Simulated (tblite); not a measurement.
**C₈H₁₂O: geometry, infrared bands and NMR shifts**

The runs use tblite 0.8.0 and PySCF 2.14.0, with density-fitted response routines of our own; the level of theory stands in each step. All values are computed, except where a source is named. Atoms count from 0, in the outputs and in this text.

### Step 1. The molecule as given

21 atoms, charge 0, multiplicity 1; geometry from: force field or distance geometry start.

Bonds of the start (Å): C0–C1 1.32, C1–C2 1.47, C1–C3 1.44, C3–C4 1.32, C4–O5 1.27, C3–C6 1.48, C6–C7 1.49, C7–C8 1.54, C0–H9 1.10, C0–H10 1.06, C2–H11 1.10, C2–H12 1.13, C2–H13 1.12, C6–H14 1.14, C6–H15 1.10, C7–H16 1.10, C7–H17 1.11, C8–H18 1.10, C8–H19 1.12, C8–H20 1.11.

### Step 2. Optimising the geometry with GFN2-xTB

Job settings and geometry (Å):

```
{"job": {"kind": "relax", "xc": "GFN2-xTB", "basis": "xTB"}, "charge": 0, "multiplicity": 1}
C     -1.376800     1.228800     1.130400
C     -1.479100     0.625700    -0.037400
C     -2.559400     1.065200    -0.933300
C     -0.610800    -0.424800    -0.517500
C     -0.852900    -0.947700    -1.701200
O     -1.069300    -1.447900    -2.846800
C      0.557900    -0.992700     0.195000
C      1.699400    -0.055900     0.427400
C      2.843000    -0.765400     1.168400
H     -2.118200     2.011700     1.338800
H     -0.671900     1.030200     1.901800
H     -2.867300     0.307800    -1.674800
H     -3.476500     1.252000    -0.306600
H     -2.275700     2.034700    -1.409600
H      0.256300    -1.366100     1.225000
H      0.962100    -1.898600    -0.288600
H      1.469800     0.872200     0.973500
H      2.161100     0.253300    -0.535700
H      3.428000    -1.373300     0.460400
H      3.520000     0.021100     1.602500
H      2.451600    -1.413300     1.982400
```

Run with:

```bash
$ OMP_NUM_THREADS=1 python probes_run.py task.json out
```

This one command runs all jobs of the session in turn.

Q: Estimate the wall time and peak memory of this first job on 1 thread of Intel Xeon at 2.50GHz, shared host.

About 2.8 s, with a peak of 0.18 GiB.
